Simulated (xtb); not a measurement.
# CH6O2Si (SMILES OCO[SiH3]): levels of theory compared

Wanted: a comparison of 3 runs (GFN-FF, GFN0-xTB, GFN1-xTB) of CH6O2Si. 

The results are computed with xtb 6.7.1.

3 further runs of the same task are left out: 1 that didn't finish, 2 set aside as unsound or not needed.

## 1. The structure to begin with

The species is CH6O2Si (10 atoms), meant as a singlet with charge 0. As SMILES, `OCO[SiH3]`. Geometry: optimised at GFN2-xTB. This is one conformer, not always the lowest.

Bond lengths: O1–C2 1.381 Å, C2–O3 1.383 Å, O3–Si4 1.622 Å, O1–H5 0.966 Å, C2–H6 1.106 Å, C2–H7 1.096 Å, Si4–H8 1.452 Å, Si4–H9 1.464 Å, Si4–H10 1.467 Å. Some angles: O1–C2–O3 110.5°, C2–O3–Si4 129.5°, O1–C2–H6 111.1°, O1–C2–H7 106.3°, O3–C2–H6 109.0°, O3–C2–H7 111.1°, C2–O1–H5 108.5°, O3–Si4–H8 98.9°, O3–Si4–H9 111.1°, O3–Si4–H10 110.3°.

## 2. Energy and gradient at GFN-FF (run 1)

Input file mol.xyz:

```xyz
10

O      0.84593     1.07624    -1.82312
C      0.53166     0.86362    -0.49538
O     -0.15568    -0.32731    -0.34449
Si    -0.55680    -1.12244     1.01139
H      0.04756     0.94656    -2.35094
H     -0.08556     1.68956    -0.09469
H      1.48414     0.84125     0.04648
H     -1.21719    -2.26898     0.41374
H      0.63245    -1.45077     1.80006
H     -1.44352    -0.29883     1.83995
```

Launch:

```sh
$ xtb mol.xyz --uhf 0 --grad --gfnff > run.log
```

The program printed:

```text
* xtb version 6.7.1
[...]
         ::                     SUMMARY                     ::
         :::::::::::::::::::::::::::::::::::::::::::::::::::::
         :: total energy              -1.174463351578 Eh    ::
         :: gradient norm              0.041976163459 Eh/a0 ::
         ::.................................................::
         :: bond energy               -1.154314791727 Eh    ::
         :: angle energy               0.024271635477 Eh    ::
         :: torsion energy             0.000270886589 Eh    ::
         :: repulsion energy           0.069369449739 Eh    ::
         :: electrostat energy        -0.111382469891 Eh    ::
         :: dispersion energy         -0.003478003400 Eh    ::
         :: HB energy                 -0.000000002021 Eh    ::
         :: XB energy                  0.000000000000 Eh    ::
         :: bonded atm energy          0.000799943657 Eh    ::
         :: external energy            0.000000000000 Eh    ::
         :: add. restraining           0.000000000000 Eh    ::
         :: total charge               0.000000000000 e     ::
[...]
molecular dipole:
                 x           y           z       tot (Debye)
 q only:       -0.556      -0.234       0.881       2.714
           -------------------------------------------------
          | TOTAL ENERGY               -1.174463351578 Eh   |
          | GRADIENT NORM               0.041976163459 Eh/α |
           -------------------------------------------------
########################################################################
[WARNING] Runtime exception occurred
-1- gfnff_setup: Could not read topology file.
########################################################################
[...]
```

Standard error:

```text
normal termination of xtb
```

It took 0.013 s on 1 thread of Arm Neoverse V2, shared host.

## 3. Energy and forces at GFN0-xTB (run 2)

Input file input.inp:

```
$chrg 0
$spin 0
$end
```

Input file start.xyz:

```xyz
10
CH6O2Si
O      0.84593400     1.07624000    -1.82311700
C      0.53165800     0.86362000    -0.49537700
O     -0.15568500    -0.32730600    -0.34449200
Si    -0.55679500    -1.12243500     1.01138700
H      0.04756400     0.94655600    -2.35094200
H     -0.08556100     1.68956000    -0.09468700
H      1.48414500     0.84124600     0.04647800
H     -1.21718800    -2.26898000     0.41373700
H      0.63245100    -1.45076700     1.80006100
H     -1.44352200    -0.29883400     1.83995300
```

Launch:

```sh
$ xtb start.xyz --gfn 0 --grad -I input.inp > start.out 2> xtb.err
```

The program printed:

```text
* xtb version 6.7.1
[...]
          :  # basis functions                  34          :
[...]
          :  # electrons                        26          :
[...]
 Zeroth order Hamiltonian       ...        0 min,  0.000 sec ( 16.705%)
[...]
         ::                     SUMMARY                     ::
         :::::::::::::::::::::::::::::::::::::::::::::::::::::
         :: total energy             -13.833510159142 Eh    ::
         :: gradient norm              0.038861672033 Eh/a0 ::
         :: HOMO-LUMO gap              5.170390141115 eV    ::
         ::.................................................::
         :: H0 energy                -13.824450202243 Eh    ::
         :: repulsion energy           0.115046532561 Eh    ::
         :: electrostat energy        -0.098278010924 Eh    ::
         :: -> Gsolv                   0.000000000000 Eh    ::
         ::    -> Gsasa                0.000000000000 Eh    ::
         ::    -> Gshift               0.000000000000 Eh    ::
         :: dispersion energy         -0.002007353829 Eh    ::
         :: short-range corr.         -0.023821124708 Eh    ::
         :: add. restraining           0.000000000000 Eh    ::
         :: total charge               0.000000000000 e     ::
         :::::::::::::::::::::::::::::::::::::::::::::::::::::
[...]
        13        2.0000           -0.4106041             -11.1731 (HOMO)
        14                         -0.2205957              -6.0027 (LUMO)
[...]
          | TOTAL ENERGY              -13.833510159142 Eh   |
          | GRADIENT NORM               0.038861672033 Eh/α |
          | HOMO-LUMO GAP               5.170390141115 eV   |
           -------------------------------------------------
[...]
```

Standard error:

```text
normal termination of xtb
```

Wall time 0.017 s (1 thread of Arm Neoverse V2, shared host).

## 4. Energy and gradient at GFN1-xTB (run 3)

Input file struc.xyz:

```xyz
10

O      0.84593     1.07624    -1.82312
C      0.53166     0.86362    -0.49538
O     -0.15568    -0.32731    -0.34449
Si    -0.55680    -1.12244     1.01139
H      0.04756     0.94656    -2.35094
H     -0.08556     1.68956    -0.09469
H      1.48414     0.84125     0.04648
H     -1.21719    -2.26898     0.41374
H      0.63245    -1.45077     1.80006
H     -1.44352    -0.29883     1.83995
```

Launch:

```sh
$ xtb struc.xyz -u 0 --grad --gfn1 --json | tee run.log
```

The program printed:

```text
* xtb version 6.7.1
[...]
          :  # basis functions                  34          :
[...]
          :  # electrons                        26          :
[...]
          :  Hamiltonian                  GFN1-xTB          :
[...]
          :  net charge                          0          :
          :  unpaired electrons                  0          :
[...]
   *** convergence criteria satisfied after 11 iterations ***
[...]
         ::                     SUMMARY                     ::
         :::::::::::::::::::::::::::::::::::::::::::::::::::::
         :: total energy             -16.687670248113 Eh    ::
         :: gradient norm              0.040681697258 Eh/a0 ::
         :: HOMO-LUMO gap              7.216652919528 eV    ::
         ::.................................................::
         :: SCC energy               -16.797715328588 Eh    ::
         :: -> electrostatic           0.075701765040 Eh    ::
         :: repulsion energy           0.112599211146 Eh    ::
         :: dispersion energy         -0.002554130671 Eh    ::
         :: halogen bond corr.         0.000000000000 Eh    ::
         :: add. restraining           0.000000000000 Eh    ::
         :: total charge               0.000000000000 e     ::
         :::::::::::::::::::::::::::::::::::::::::::::::::::::
[...]
        13        2.0000           -0.4562530             -12.4153 (HOMO)
        14                         -0.1910458              -5.1986 (LUMO)
[...]
          | TOTAL ENERGY              -16.687670248113 Eh   |
          | GRADIENT NORM               0.040681697258 Eh/α |
          | HOMO-LUMO GAP               7.216652919528 eV   |
           -------------------------------------------------
[...]
```

Standard error:

```text
normal termination of xtb
```

Run time: 0.021 s. Hardware: 1 thread of Arm Neoverse V2, shared host.

## 5. All runs side by side

```
run     level  energy (Eh)  dipole moment (D)  dispersion energy (kJ/mol)  largest force (eV/Å)  wall time
  1    GFN-FF    -1.174463               2.71                       -9.13                 1.240    0.013 s
  2  GFN0-xTB   -13.833510               0.99                       -5.27                 1.222    0.017 s
  3  GFN1-xTB   -16.687670               1.82                       -6.71                 1.376    0.021 s
```

## 6. Summary of results

| quantity | value |
| --- | --- |
| run 3: total energy | -16.68767 Eh |
| run 3: dipole moment | 1.82 D |
| run 3: HOMO energy | -12.42 eV |
| run 3: LUMO energy | -5.20 eV |
| run 3: HOMO–LUMO gap | 7.22 eV |
| run 3: dispersion energy | -6.71 kJ/mol |
| run 3: largest force on an atom | 1.376 eV/Å |

What this shows: The dipole moment (its size) runs from 0.99 D (GFN0-xTB) to 2.71 D (GFN-FF). Force-field and semi-empirical energies have zeros of their own, so their totals don't compare. All runs together took 0.051 s, the longest 0.021 s.
